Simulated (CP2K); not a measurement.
# Two attempts at CH5AuO2 (SMILES C[O][Au-][OH2+])

Aim: the energy of CH5AuO2 at PM6.

The calculation is run with CP2K 2026.2.

2 further runs of the same task are left out: 1 that didn't finish, 1 set aside as unsound or not needed.

### 1 The molecule

The species is CH5AuO2 (9 atoms), meant as a singlet with charge 0. SMILES: `C[O][Au-][OH2+]`. The shape comes from GFN2-xTB, which is rough for such elements, and wasn't checked as a minimum. This is one conformer, not always the lowest.

Bond lengths: C1–O2 1.386 Å, O2–Au3 1.982 Å, Au3–O4 2.174 Å, C1–H5 1.096 Å, C1–H6 1.101 Å, C1–H7 1.100 Å, O4–H8 0.963 Å, O4–H9 0.964 Å. Some angles: C1–O2–Au3 120.7°, O2–Au3–O4 176.4°, O2–C1–H5 107.5°, O2–C1–H6 112.8°, O2–C1–H7 112.7°, Au3–O4–H8 108.1°, Au3–O4–H9 108.2°, H5–C1–H6 108.0°, H5–C1–H7 108.0°, H6–C1–H7 107.7°.

### 2 First attempt

calc.inp reads:

```
&GLOBAL
    PROJECT_NAME calc
    RUN_TYPE ENERGY
    PRINT_LEVEL MEDIUM
&END GLOBAL

&FORCE_EVAL
    METHOD QS
    &DFT
        ! Quickstep
        &QUICKSTEP
            METHOD PM6
            EPS_DEFAULT 1.0E-10
            &SE
                &COULOMB
                    CUTOFF [angstrom] 50
                    RC_RANGE [angstrom] 0
                &END COULOMB
                &EXCHANGE
                    CUTOFF [angstrom] 50
                    RC_RANGE [angstrom] 0
                &END EXCHANGE
            &END SE
        &END QS
        &POISSON
            PERIODIC NONE
            POISSON_SOLVER ANALYTIC
        &END POISSON
        ! self-consistent field
        &SCF
            SCF_GUESS ATOMIC
            EPS_SCF 1.0E-06
            MAX_SCF 100
            ADDED_MOS 8
            &DIAGONALIZATION
                ALGORITHM STANDARD
            &END DIAGONALIZATION
            &MIXING
                METHOD DIRECT_P_MIXING
                ALPHA 0.4
            &END MIXING
            &SMEAR ON
                METHOD FERMI_DIRAC
                ELECTRONIC_TEMPERATURE [K] 300
            &END SMEAR
        &END SCF
        ! extra output
        &PRINT
            &MOMENTS
                PERIODIC F
                REFERENCE COM
                MAX_MOMENT 1
            &END MOMENTS
            &MO ON
                ENERGIES T
                OCCUPATION_NUMBERS T
                NDIGITS 6
                &EACH
                    QS_SCF 0
                &END EACH
                ADD_LAST NUMERIC
            &END MO
            &HIRSHFELD OFF
            &END HIRSHFELD
        &END PRINT
    &END DFT
    ! structure
    &SUBSYS
        ! vacuum box
        &CELL
            ABC 10.5 14.4 9.7
            PERIODIC NONE
        &END CELL
        &COORD
            C     -0.378330     2.067910     0.129370
            O     -0.373240     1.040560    -0.801340
            Au     0.094920    -0.808180    -0.262870
            O      0.587570    -2.875170     0.198350
            H     -0.672480     2.984810    -0.394450
            H     -1.095100     1.899010     0.947230
            H      0.610480     2.236680     0.580760
            H     -0.145810    -3.428840    -0.090690
            H      1.372000    -3.116780    -0.306360
        &END COORD
        &TOPOLOGY
            &CENTER_COORDINATES
            &END CENTER_COORDINATES
        &END TOPOLOGY
    &END SUBSYS
&END FORCE_EVAL
```

Launch:

```console
$ OMP_NUM_THREADS=1 cp2k.psmp -i calc.inp > calc.out 2>&1
```

The log of the run:

```text
Possible matches for unknown subsection

 QUICKSTEP

   keyword UKS in section %__ROOT__%FORCE_EVAL%DFT score:  104
   keyword MULTIP in section %__ROOT__%FORCE_EVAL%DFT score:  104
   keyword ROKS in section %__ROOT__%FORCE_EVAL%DFT score:  103
   enum MULLIKEN in section %__ROOT__%FORCE_EVAL%DFT for keyword PLUS_U_METHOD score:  103
   keyword SUBCELLS in section %__ROOT__%FORCE_EVAL%DFT score:  103

 *******************************************************************************
 *   ___                                                                       *
 *  /   \                                                                      *
 * [ABORT]                                                                     *
 *  \___/               unknown subsection QUICKSTEP of section DFT            *
 *    |                                                                        *
 *  O/|                                                                        *
 * /| |                                                                        *
 * / \                                               input/input_parsing.F:192 *
 *******************************************************************************

 ===== Routine Calling Stack =====

            4 section_vals_parse
            3 section_vals_parse
            2 section_vals_parse
            1 read_input

Program received signal SIGABRT: Process abort signal.

Backtrace for this error:
#0  0x50462776f957 in ???
#1  0x504648024cac in __pthread_kill_implementation
#2  0x504647fcbfb7 in raise
#3  0x504647fb5d37 in abort
#4  0x504627e42d83 in ???
#5  0x504627e44297 in ???
#6  0x504627fb3e77 in ???
#7  0x504627fb38f7 in ???
#8  0x504627fb38f7 in ???
#9  0x504627889807 in ???
#10  0x5046280f4e8b in ???
#11  0x5046280f9d0b in ???
#12  0x504627810db3 in ???
#13  0x50462780ef13 in ???
#14  0x504647fb6573 in __libc_start_call_main
#15  0x504647fb6657 in __libc_start_main_impl
#16  0x50462780f06f in ???
#17  0xffffffffffffffff in ???
```

Run time: 0.24 s. Hardware: 1 thread of Arm Neoverse V2, shared host.

### 3 Diagnosis

The input was rejected.

The telling line is `\___/               unknown subsection QUICKSTEP of section DFT`. The fault: unknown section.

### 4 Try two

qs.inp reads:

```
&GLOBAL
    PROJECT_NAME qs
    RUN_TYPE ENERGY
    PRINT_LEVEL MEDIUM
&END GLOBAL

&FORCE_EVAL
    METHOD QS
    &DFT
        &QS
            METHOD PM6
            EPS_DEFAULT 1.0E-10
            &SE
                &COULOMB
                    CUTOFF [angstrom] 50
                    RC_RANGE [angstrom] 0
                &END COULOMB
                &EXCHANGE
                    CUTOFF [angstrom] 50
                    RC_RANGE [angstrom] 0
                &END EXCHANGE
            &END SE
        &END QS
        &POISSON
            PERIODIC NONE
            POISSON_SOLVER ANALYTIC
        &END POISSON
        &SCF
            SCF_GUESS ATOMIC
            EPS_SCF 1.0E-06
            MAX_SCF 79
            ADDED_MOS 8
            &DIAGONALIZATION
                ALGORITHM STANDARD
            &END DIAGONALIZATION
            &MIXING
                METHOD DIRECT_P_MIXING
                ALPHA 0.1
            &END MIXING
            &SMEAR ON
                METHOD FERMI_DIRAC
                ELECTRONIC_TEMPERATURE [K] 300
            &END SMEAR
        &END SCF
        &PRINT
            &MOMENTS
                PERIODIC F
                REFERENCE COM
                MAX_MOMENT 1
            &END MOMENTS
            &MO ON
                ENERGIES T
                OCCUPATION_NUMBERS T
                NDIGITS 6
                &EACH
                    QS_SCF 0
                &END EACH
                ADD_LAST NUMERIC
            &END MO
            &HIRSHFELD OFF
            &END HIRSHFELD
        &END PRINT
    &END DFT
    &SUBSYS
        &CELL
            ABC 10.5 14.4 9.7
            PERIODIC NONE
        &END CELL
        &COORD
            C     -0.378330     2.067910     0.129370
            O     -0.373240     1.040560    -0.801340
            Au     0.094920    -0.808180    -0.262870
            O      0.587570    -2.875170     0.198350
            H     -0.672480     2.984810    -0.394450
            H     -1.095100     1.899010     0.947230
            H      0.610480     2.236680     0.580760
            H     -0.145810    -3.428840    -0.090690
            H      1.372000    -3.116780    -0.306360
        &END COORD
        &TOPOLOGY
            &CENTER_COORDINATES
            &END CENTER_COORDINATES
        &END TOPOLOGY
    &END SUBSYS
&END FORCE_EVAL
```

Launch:

```console
$ OMP_NUM_THREADS=1 cp2k.psmp qs.inp > qs.out
```

The log of the run:

```text
CP2K| version string:                                       CP2K version 2026.2
[...]
 GLOBAL| Method name                                                        CP2K
[...]
 GLOBAL| Run type                                                         ENERGY
[...]
                             - Atoms:                                          9
[...]
                             - Spherical basis functions:                     26
[...]
 Number of electrons:                                                         32
[...]
     1 P_Mix/Diag. 0.10E+00    0.0     0.74354328       -43.3676096148 -4.34E+01
[...]
    61 DIIS/Diag.  0.28E-06    0.0     0.00000070       -48.4008198681  6.04E-13
  *** SCF run converged in    61 steps ***
  Core-core repulsion energy [eV]:                           2098.63268206418070
  Core Hamiltonian energy [eV]:                             -2258.63352765935815
  Two-electron integral energy [eV]:                        -2314.10488561499869
  Electronic energy [eV]:                                   -3415.68597046685773
  Electronic entropic energy:                                  -0.00000000000000
  Fermi energy:                                                -0.11513010496447
  Total energy [eV]:                                        -1317.05328840267657
  Atomic reference energy [eV]:                              1318.40444737404891
  Heat of formation [kcal/mol]:                                31.15846855651188
[...]
 SE_DIPOLE| Moment [Debye]         -1.57272678       6.12888928      -1.29305123
 SE_DIPOLE| Derivative [a.u.]       0.00000000       0.00000000       0.00000000
 ENERGY| Total FORCE_EVAL ( QS ) energy [hartree]            -48.400819868091581
[...]
```

It took 0.26 s on 1 thread of Arm Neoverse V2, shared host.

### 5 Results

Level: PM6.

| quantity | value |
| --- | --- |
| total energy | -48.40082 Eh |
| dipole moment | 6.46 D |
| HOMO energy | -9.30 eV |
| LUMO energy | -2.25 eV |
| HOMO–LUMO gap | 7.05 eV |
| heat of formation | 31.2 kcal/mol |
